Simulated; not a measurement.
**HSb: atomisation energy, by script**

How much energy holds HSb together? The task is an atomisation energy, for HSb.

Computed with an electronic-structure code, driven from Python. Level of theory: PBE+D3(BJ)/x2c-TZVPPall.

### Step 1. Starting point

Bond lengths: Sb1–H2 1.685 Å.

The script holds or builds the structure itself.

### Step 2. The script

Contents of tae_hsb.py:

```python
"""Atomisation energy of HSb at the given geometry."""

from collections import Counter

import dft as az
from ase import Atoms


def energy_of(molecule, charge=0, unpaired=0):
    calc = (
        molecule.calculation()
        .basis(gaussian="x2c-TZVPPall")
        .functional("pbe", dispersion="d3bj")
    )
    if charge:
        calc = calc.charge(charge)
    if unpaired:
        calc = calc.spin("collinear", total=unpaired)
    return calc.run().report["free_energy_ev"]

atoms = Atoms(["Sb", "H"], positions=[
    (0.0, 0.0, 0.0),
    (0.0, 0.0, 1.685),
])
hsb = az.Crystal.molecule_from_ase(atoms)

# Hund ground states
unpaired = {"Sb": 3, "H": 1}
counts = Counter(site.symbol for site in hsb.cartesian_sites)
atom_energy = {s: energy_of(az.Crystal.molecule().atom(s, (0, 0, 0)), 0, unpaired[s]) for s in counts}
whole = energy_of(hsb, 0, 2)
for s, e in atom_energy.items():
    print(f"{s:2s} x{counts[s]}  {e:14.5f} eV")
print(f"HSb: {whole:.5f} eV")
split = sum(counts[s] * e for s, e in atom_energy.items()) - whole
print(f"atomisation energy (no zero-point term): {96.485332 * split:.1f} kJ/mol, {split / sum(counts.values()):.3f} eV an atom")
```

### Step 3. Launch

On the command line:

```
$ python tae_hsb.py
```

What it wrote:

```text
Sb x1   -176341.64766 eV
H  x1       -13.59544 eV
HSb: -176357.90973 eV
atomisation energy (no zero-point term): 257.3 kJ/mol, 1.333 eV an atom
```

Run time: 2.6 s. Hardware: 1 thread of Arm Neoverse V2, shared host; peak memory 0.19 GiB.

### Step 4. The runs side by side

One row for each of the 3 runs:

```csv
run,system,unpaired or total moment,energy (eV),<S²>,SCF cycles,CPU time (s)
1,Sb,3,-176341.6477,3.75,10,0.83
2,H,1,-13.5954,0.75,8,0.05
3,HSb,2,-176357.9097,2.00,14,1.3
```

Totals carry meaning only in balanced differences at one level of theory.

### Step 5. Results

| quantity | value |
| --- | --- |
| atomisation energy, no zero point | 257.3 kJ/mol |
| runs compared | 3 |

**Reading.** 257.3 kJ/mol from the electronic energies, without the zero-point term. The geometry is a force-field or estimated start, not a minimum of this method, and the basis set is short of its limit. All parts are taken at fixed geometry, without zero-point energy. The species is open-shell (spin multiplicity 3). The spin-orbit lowering of heavy atoms is left out. The spin state was assumed, and another may lie lower.
